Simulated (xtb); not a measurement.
**triplet GeNH3, step by step**

We compute a structure relaxation (triplet GeNH3, GFN1-xTB), then vibrational wavenumbers (triplet GeNH3, GFN1-xTB) of GeH3N. 

The calculation is run with xtb 6.7.1.

5 further runs of the same task are left out: 5 set aside as unsound or not needed.

## Step 1: The system as given

GeNH3 has 5 atoms, charge 0, and is taken as a triplet. SMILES of the parent species: `[NH2][GeH]`. The coordinates come from a PBE0-D4/def2-TZVP relaxation. This is one conformer, not always the lowest. That shape belongs to the parent species and isn't relaxed for this state. The run starts from this shape.

Bond lengths: N1–Ge2 1.816 Å, N1–H3 1.008 Å, N1–H4 1.007 Å, Ge2–H5 1.602 Å. Angles: N1–Ge2–H5 92.6°, Ge2–N1–H3 121.9°, Ge2–N1–H4 125.6°, H3–N1–H4 112.5°.

## Step 2: A geometry optimisation at GFN1-xTB (GBSA cs2) (run 1)

xcontrol reads:

```
$chrg 0
$spin 2
$end
```

coord reads:

```
$coord
     -0.158925967081     -1.137993072250      0.184059324539  n
      1.868561192030      1.612692274756      0.490950847178  ge
      0.341284538107     -2.838368639188      0.879289565788  h
     -1.861380232756     -1.171819169880     -0.666128458931  h
     -0.095053224069      3.396215791177     -0.966216967521  h
$end
```

Command:

```bash
$ xtb coord --json --gbsa cs2 -I xcontrol --opt tight --gfn1 > xtb.out 2> xtb.err
```

The program printed:

```text
* xtb version 6.7.1
[...]
[WARNING] Please study the warnings concerning your input carefully
-1- prog_main_parseArguments: The use of '--gfn1' is discouraged, please use '--gfn 1' next time
########################################################################
[...]
      * Solvation model:               GBSA
        Solvent                        cs2
[...]
        Solvent mass                       7.6130E+01 g/mol
[...]
          :  # basis functions                  20          :
[...]
          :  # electrons                        12          :
[...]
          :  Hamiltonian                  GFN1-xTB          :
[...]
          :  net charge                          0          :
          :  unpaired electrons                  2          :
[...]
   *** convergence criteria satisfied after 12 iterations ***
[...]
   *** GEOMETRY OPTIMIZATION CONVERGED AFTER 27 ITERATIONS ***
[...]
   *** convergence criteria satisfied after 3 iterations ***
[...]
         ::                     SUMMARY                     ::
         :::::::::::::::::::::::::::::::::::::::::::::::::::::
         :: total energy              -6.370039772096 Eh    ::
         :: total w/o Gsasa/hb        -6.373031793225 Eh    ::
         :: gradient norm              0.000133207740 Eh/a0 ::
         :: HOMO-LUMO gap              2.759762623934 eV    ::
         ::.................................................::
         :: SCC energy                -6.417538019061 Eh    ::
         :: -> electrostatic           0.025344463890 Eh    ::
         :: -> Gsolv                  -0.002136948886 Eh    ::
         ::    -> Gelec               -0.005128970014 Eh    ::
         ::    -> Gsasa               -0.002393421464 Eh    ::
         ::    -> Ghb                  0.000000000000 Eh    ::
         ::    -> Gshift               0.005385442593 Eh    ::
         :: repulsion energy           0.048420660600 Eh    ::
         :: dispersion energy         -0.000922413636 Eh    ::
         :: halogen bond corr.         0.000000000000 Eh    ::
[...]
         7        1.0000           -0.3099869              -8.4352 (HOMO)
         8                         -0.2085675              -5.6754 (LUMO)
[...]
     #   Z sym  total        # sym  WBO       # sym  WBO       # sym  WBO
 ---------------------------------------------------------------------------
     1   7 n    3.153 --     2 ge   1.197     4 h    0.929     3 h    0.929
     2  32 ge   2.146 --     1 n    1.197     5 h    0.889
     3   1 h    0.962 --     1 n    0.929
     4   1 h    0.962 --     1 n    0.929
     5   1 h    0.987 --     2 ge   0.889
 ---------------------------------------------------------------------------
[...]
          | TOTAL ENERGY               -6.370039772096 Eh   |
          | GRADIENT NORM               0.000133207740 Eh/α |
          | HOMO-LUMO GAP               2.759762623934 eV   |
           -------------------------------------------------
[...]
```

Standard error:

```text
normal termination of xtb
```

Run time: 0.082 s. Hardware: 1 thread of Intel Xeon Platinum 8375C at 2.90GHz (Ice Lake), shared host.

The path in brief:

```csv
step,energy from the first frame kept (eV)
0,0.0000
2,-0.2318
4,0.3864
6,-0.2706
8,-0.3094
10,-0.4208
12,-0.4925
14,-0.5167
16,-0.5559
18,-0.6023
20,-0.6281
22,-0.6472
24,-0.6492
26,-0.6493
```

After the run. Bond lengths: N1–Ge2 1.885 Å, N1–H3 1.009 Å, N1–H4 1.010 Å, Ge2–H5 1.517 Å. Angles: N1–Ge2–H5 105.7°, Ge2–N1–H3 114.4°, Ge2–N1–H4 114.3°, H3–N1–H4 106.7°.

## Step 3: Multiplicity 3: vibrational wavenumbers at GFN1-xTB (GBSA cs2) (run 2)

xcontrol is that of step 2.

mol.coord reads:

```
$coord
     -0.389982780339     -1.224202378055     -0.240883389106  n
      0.788809478941      1.909265892754      0.973908152848  ge
      0.823693823202     -2.674038055390      0.012132041720  h
     -2.061596715660     -1.773772529619      0.496260977588  h
      0.933581397349      3.623474254925     -1.319463471997  h
$end
```

Command:

```bash
$ xtb mol.coord --json --hess --input xcontrol --gbsa cs2 --gfn 1 > out.txt
```

The program printed (excerpt; [...] marks lines left out):

```text
* xtb version 6.7.1
[...]
      * Solvation model:               GBSA
        Solvent                        cs2
[...]
        Solvent mass                       7.6130E+01 g/mol
[...]
          :  # basis functions                  20          :
[...]
          :  # electrons                        12          :
[...]
          :  Hamiltonian                  GFN1-xTB          :
[...]
          :  net charge                          0          :
          :  unpaired electrons                  2          :
[...]
   *** convergence criteria satisfied after 10 iterations ***
[...]
         ::                     SUMMARY                     ::
         :::::::::::::::::::::::::::::::::::::::::::::::::::::
         :: total energy              -6.370039771215 Eh    ::
         :: total w/o Gsasa/hb        -6.373031795350 Eh    ::
         :: gradient norm              0.000133770961 Eh/a0 ::
         :: HOMO-LUMO gap              2.759756515801 eV    ::
         ::.................................................::
         :: SCC energy                -6.417537352581 Eh    ::
         :: -> electrostatic           0.025344435662 Eh    ::
         :: -> Gsolv                  -0.002136942990 Eh    ::
         ::    -> Gelec               -0.005128967125 Eh    ::
         ::    -> Gsasa               -0.002393418457 Eh    ::
         ::    -> Ghb                  0.000000000000 Eh    ::
         ::    -> Gshift               0.005385442593 Eh    ::
         :: repulsion energy           0.048419995254 Eh    ::
         :: dispersion energy         -0.000922413887 Eh    ::
         :: halogen bond corr.         0.000000000000 Eh    ::
[...]
         7        1.0000           -0.3099869              -8.4352 (HOMO)
         8                         -0.2085677              -5.6754 (LUMO)
[...]
          | TOTAL ENERGY               -6.370039771386 Eh   |
          | TOTAL ENTHALPY             -6.335273781276 Eh   |
          | TOTAL FREE ENERGY          -6.365430071938 Eh   |
          | GRADIENT NORM               0.000133767697 Eh/α |
[...]
```

Standard error:

```text
normal termination of xtb
```

It also wrote vibspectrum:

```text
$vibrational spectrum
#  mode     symmetry     wave number   IR intensity    selection rules
#                         cm**(-1)      (km*mol⁻¹)        IR
     1                      -0.00         0.00000          -
     2                      -0.00         0.00000          -
     3                       0.00         0.00000          -
     4                       0.00         0.00000          -
     5                       0.00         0.00000          -
     6                       0.00         0.00000          -
     7        a            276.79        43.10152         YES
     8        a            519.24       145.67653         YES
     9        a            522.28        67.42582         YES
    10        a            707.72       360.96652         YES
    11        a            740.74        36.32937         YES
    12        a           1467.53       111.67046         YES
    13        a           1969.36       384.34767         YES
    14        a           3434.36        12.04550         YES
    15        a           3489.87         0.07954         YES
$end
```

Wall time 0.082 s (1 thread of Intel Xeon Platinum 8375C at 2.90GHz (Ice Lake), shared host).

## Step 4: What came out

```
                                    quantity         value
    run 1, GFN1-xTB: total energy at the end   -6.37004 Eh
              run 1, GFN1-xTB: dipole moment        2.50 D
run 1, GFN1-xTB: HOMO energy (partly filled)      -8.44 eV
                run 1, GFN1-xTB: LUMO energy      -5.68 eV
          run 1, GFN1-xTB: dispersion energy  -2.42 kJ/mol
 run 1, GFN1-xTB: solvent term in the energy   -5.6 kJ/mol
                multiplicity 3: total energy   -6.37004 Eh
               multiplicity 3: dipole moment        2.50 D
 multiplicity 3: HOMO energy (partly filled)      -8.44 eV
                 multiplicity 3: LUMO energy      -5.68 eV
           multiplicity 3: dispersion energy  -2.42 kJ/mol
  multiplicity 3: solvent term in the energy   -5.6 kJ/mol
  multiplicity 3: lowest harmonic wavenumber      277 cm⁻¹
 multiplicity 3: highest harmonic wavenumber     3490 cm⁻¹
           multiplicity 3: zero-point energy   78.5 kJ/mol
```

In words: The optimisation (run 1, GFN1-xTB) took 27 steps and changed the energy by -0.649 eV. All 9 modes (multiplicity 3) are real, so the shape is a minimum at this level. Mulliken charges (multiplicity 3) run from -0.46 on N1 to +0.22 on H3.
